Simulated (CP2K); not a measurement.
# CH2AlF3 (AlH2(CF3)): PM6

What is the energy difference between two shapes of CH2AlF3 (AlH2(CF3)) at PM6? 

The calculation is run with CP2K 2026.2.

2 further runs of the same task are left out: 2 set aside as unsound or not needed.

## (1) Starting point

CH2AlF3: 7 atoms, total charge 0, spin state singlet. As SMILES, `[H][Al]([H])[C](F)(F)F`. Geometry: a GFN1-xTB relaxation, a rough one for these elements and not checked as a minimum.

Bond lengths: Al1–C4 1.987 Å, C4–F5 1.367 Å, C4–F6 1.357 Å, C4–F7 1.364 Å, Al1–H2 1.534 Å, Al1–H3 1.535 Å. Angles: Al1–C4–F5 109.6°, Al1–C4–F6 119.9°, Al1–C4–F7 111.4°, F5–C4–F6 104.9°, F5–C4–F7 104.7°, F6–C4–F7 105.1°, H2–Al1–C4 117.4°, H3–Al1–C4 117.9°, H2–Al1–H3 124.6°.

## (2) Energy and gradient at PM6

calc.inp

```
&global
 project calc
 run_type ENERGY_FORCE
 print_level MEDIUM
&end global
&force_eval
 method QUICKSTEP
 &dft
  charge 0
  multiplicity 1
  # Quickstep
  &qs
   method PM6
   eps_default 1.0E-10
   &se
    &coulomb
     cutoff [angstrom] 50
     rc_range [angstrom] 0
    &end coulomb
    &exchange
     cutoff [angstrom] 50
     rc_range [angstrom] 0
    &end exchange
   &end se
  &end qs
  # isolated system
  &poisson
   periodic NONE
   poisson_solver ANALYTIC
  &end poisson
  # SCF settings
  &scf
   scf_guess ATOMIC
   eps_scf 1.0E-07
   max_scf 30
   &ot ON
    minimizer DIIS
    preconditioner FULL_ALL
   &end ot
   &outer_scf
    eps_scf 1.0E-07
    max_scf 5
   &end outer_scf
  &end scf
  &print
   &moments
    periodic F
    reference COM
    max_moment 1
   &end moments
   &mo_cubes
    nlumo 1
    nhomo -1
    write_cube F
   &end mo_cubes
   &hirshfeld OFF
   &end hirshfeld
  &end print
 &end dft
 &subsys
  &cell
   abc [angstrom] 11.7 12 9.9
   periodic NONE
  &end cell
  &coord
   SCALED T
   Al   0.52940684   0.55622583   0.52621667
   H    0.66013590   0.54994667   0.53534394
   H    0.45992308   0.66472250   0.52925000
   C    0.44408632   0.41304917   0.52218131
   F    0.50081966   0.33527750   0.59755404
   F    0.42291709   0.36209500   0.40244596
   F    0.33986410   0.42294000   0.58273687
  &end coord
 &end subsys
 # extra output
 &print
  &forces ON
  &end forces
 &end print
&end force_eval
```

On the command line:

```
$ OMP_NUM_THREADS=1 cp2k.psmp -i calc.inp -o calc.out
```

Standard output, shortened:

```text
CP2K| version string:                                       CP2K version 2026.2
[...]
 GLOBAL| Method name                                                        CP2K
[...]
 GLOBAL| Run type                                                   ENERGY_FORCE
[...]
                             - Atoms:                                          7
[...]
                             - Spherical basis functions:                     27
[...]
 Number of electrons:                                                         30
[...]
     1 OT DIIS     0.15E+00    0.0     0.29443229       -54.3703403480 -5.44E+01
[...]
    12 OT DIIS     0.15E+00    0.0     0.00000004       -59.2847959859 -1.61E-12
  *** SCF run converged in    12 steps ***
  Core-core repulsion energy [eV]:                           2167.65941567132631
  Core Hamiltonian energy [eV]:                             -2695.00885688394965
  Two-electron integral energy [eV]:                        -2171.74379843714223
  Electronic energy [eV]:                                   -3780.88075610252054
  Total energy [eV]:                                        -1613.22134043119445
  Atomic reference energy [eV]:                              1608.06393291191011
  Heat of formation [kcal/mol]:                              -118.93265221006723
[...]
 SE_DIPOLE| Moment [Debye]         -1.69622141      -2.97352363       0.24491734
 SE_DIPOLE| Derivative [a.u.]       0.00000000       0.00000000       0.00000000
 *** WARNING in qs_scf_post_se.F:140 :: Printing of MO cube files not ***
 *** implemented for Semi-Empirical method.                           ***
 ENERGY| Total FORCE_EVAL ( QS ) energy [hartree]            -59.284795985945934
 FORCES| Atomic forces [hartree/bohr]
 FORCES|   Atom     x               y               z               |f|
 FORCES|      1 -1.51328528E-02 -2.47899983E-02 -1.16803395E-03   2.90673623E-02
 FORCES|      2  1.33998400E-02 -4.02453826E-03 -2.71955559E-04   1.39938050E-02
 FORCES|      3 -9.77509679E-03  9.11832581E-03 -8.44605866E-04   1.33943922E-02
 FORCES|      4 -9.86545593E-03 -1.95333424E-02  8.65393547E-03   2.35323030E-02
 FORCES|      5 -1.57464657E-02  2.31847181E-02 -1.79884692E-02   3.33026630E-02
 FORCES|      6  7.79932767E-03  1.78073055E-02  2.58911342E-02   3.23771597E-02
 FORCES|      7  2.93207035E-02 -1.76247044E-03 -1.42720050E-02   3.26573129E-02
 FORCES| Sum    -7.35522754E-16  5.55111512E-17  1.52655666E-15
 FORCES| Total atomic force                                       1.69542043E-15
[...]
```

Run time: 0.84 s. Hardware: 1 thread of Arm Neoverse N1, shared host; peak memory 0.14 GiB.

## (3) The distorted shape

mol.inp

```
&FORCE_EVAL
    METHOD QUICKSTEP
    &DFT
        CHARGE 0
        MULTIPLICITY 1
        # Quickstep
        &QS
            METHOD PM6
            EPS_DEFAULT 1.0E-10
            &SE
                &COULOMB
                    CUTOFF [angstrom] 50
                    RC_RANGE [angstrom] 0
                &END COULOMB
                &EXCHANGE
                    CUTOFF [angstrom] 50
                    RC_RANGE [angstrom] 0
                &END EXCHANGE
            &END SE
        &END QS
        # no periodic images
        &POISSON
            PERIODIC NONE
            POISSON_SOLVER ANALYTIC
        &END POISSON
        # SCF settings
        &SCF
            SCF_GUESS ATOMIC
            EPS_SCF 1.0E-07
            MAX_SCF 30
            &OT ON
                MINIMIZER DIIS
                PRECONDITIONER FULL_ALL
            &END OT
            &OUTER_SCF
                EPS_SCF 1.0E-07
                MAX_SCF 5
            &END OUTER_SCF
        &END SCF
        &PRINT
            &MOMENTS
                PERIODIC F
                REFERENCE COM
                MAX_MOMENT 1
            &END MOMENTS
            &MO_CUBES
                NLUMO 1
                NHOMO -1
                WRITE_CUBE F
            &END MO_CUBES
            &HIRSHFELD OFF
            &END HIRSHFELD
        &END PRINT
    &END DFT
    # structure
    &SUBSYS
        &CELL
            ABC [angstrom] 11.6 12.1 9.9
            PERIODIC NONE
        &END CELL
        &COORD
            SCALED T
            Al   0.53202500   0.54251967   0.50743995
            H    0.65561026   0.54403273   0.53809652
            H    0.46089707   0.66853570   0.52376510
            C    0.44683681   0.41278579   0.52242025
            F    0.50305043   0.33146430   0.59520672
            F    0.43372948   0.37045215   0.40479328
            F    0.34438974   0.42775785   0.58166914
        &END COORD
    &END SUBSYS
    # extra output
    &PRINT
        &FORCES ON
        &END FORCES
    &END PRINT
&END FORCE_EVAL

&GLOBAL
    PROJECT_NAME mol
    RUN_TYPE ENERGY_FORCE
    PRINT_LEVEL MEDIUM
&END GLOBAL
```

On the command line:

```
$ OMP_NUM_THREADS=1 cp2k.psmp -i mol.inp -o mol.out
```

Standard output, shortened:

```text
CP2K| version string:                                       CP2K version 2026.2
[...]
 GLOBAL| Method name                                                        CP2K
[...]
 GLOBAL| Run type                                                   ENERGY_FORCE
[...]
                             - Atoms:                                          7
[...]
                             - Spherical basis functions:                     27
[...]
 Number of electrons:                                                         30
[...]
     1 OT DIIS     0.15E+00    0.0     0.29437036       -54.2978207907 -5.43E+01
[...]
    15 OT DIIS     0.15E+00    0.0     0.00000003       -59.2604426216 -1.66E-12
  *** SCF run converged in    15 steps ***
  Core-core repulsion energy [eV]:                           2201.33905570025581
  Core Hamiltonian energy [eV]:                             -2692.37035433682922
  Two-electron integral energy [eV]:                        -2243.05470610015436
  Electronic energy [eV]:                                   -3813.89770738690595
  Total energy [eV]:                                        -1612.55865168665036
  Atomic reference energy [eV]:                              1608.06393291191011
  Heat of formation [kcal/mol]:                              -103.65068550805776
[...]
 SE_DIPOLE| Moment [Debye]         -1.23800571      -1.94053045       1.05630209
 SE_DIPOLE| Derivative [a.u.]       0.00000000       0.00000000       0.00000000
[...]
 ENERGY| Total FORCE_EVAL ( QS ) energy [hartree]            -59.260442621631746
 FORCES| Atomic forces [hartree/bohr]
 FORCES|   Atom     x               y               z               |f|
 FORCES|      1 -5.17739726E-02  9.81622080E-02  1.63997598E-02   1.12184292E-01
 FORCES|      2  5.57246022E-02 -4.24684164E-03  2.66269441E-03   5.59495925E-02
 FORCES|      3  2.31901572E-02 -5.32885282E-02 -1.29174820E-02   5.95341244E-02
 FORCES|      4 -6.94405477E-03 -4.72021976E-02  5.88540469E-02   7.57632245E-02
 FORCES|      5 -1.81812959E-02  3.01227602E-02 -1.31827974E-02   3.75729471E-02
 FORCES|      6 -1.33788716E-02 -1.91678191E-02 -4.60753043E-02   5.16655897E-02
 FORCES|      7  1.13634354E-02 -4.37958173E-03 -5.74091743E-03   1.34635260E-02
 FORCES| Sum    -3.60822483E-16 -5.55111512E-17  9.15933995E-16
 FORCES| Total atomic force                                       9.86006813E-16
[...]
```

Run time: 0.92 s. Hardware: 1 thread of Arm Neoverse N1, shared host; peak memory 0.14 GiB.

## (4) Results

At PM6:

```
                                                  quantity            value
                                 first shape: total energy     -59.28480 Eh
                                first shape: dipole moment           3.43 D
    first shape: heat of formation at this unrelaxed shape  -118.9 kcal/mol
                     first shape: largest force on an atom       1.712 eV/Å
                             distorted shape: total energy     -59.26044 Eh
                            distorted shape: dipole moment           2.53 D
distorted shape: heat of formation at this unrelaxed shape  -103.7 kcal/mol
                 distorted shape: largest force on an atom       5.769 eV/Å
                    energy change with the atoms displaced         0.663 eV
```

In words: With the atoms displaced the energy rises by 0.66 eV (15.3 kcal/mol). The first shape isn't relaxed at this level, so the change isn't measured from a minimum. The largest force (first shape) is 1.71 eV/Å: the shape isn't a stationary point for this species at this level.
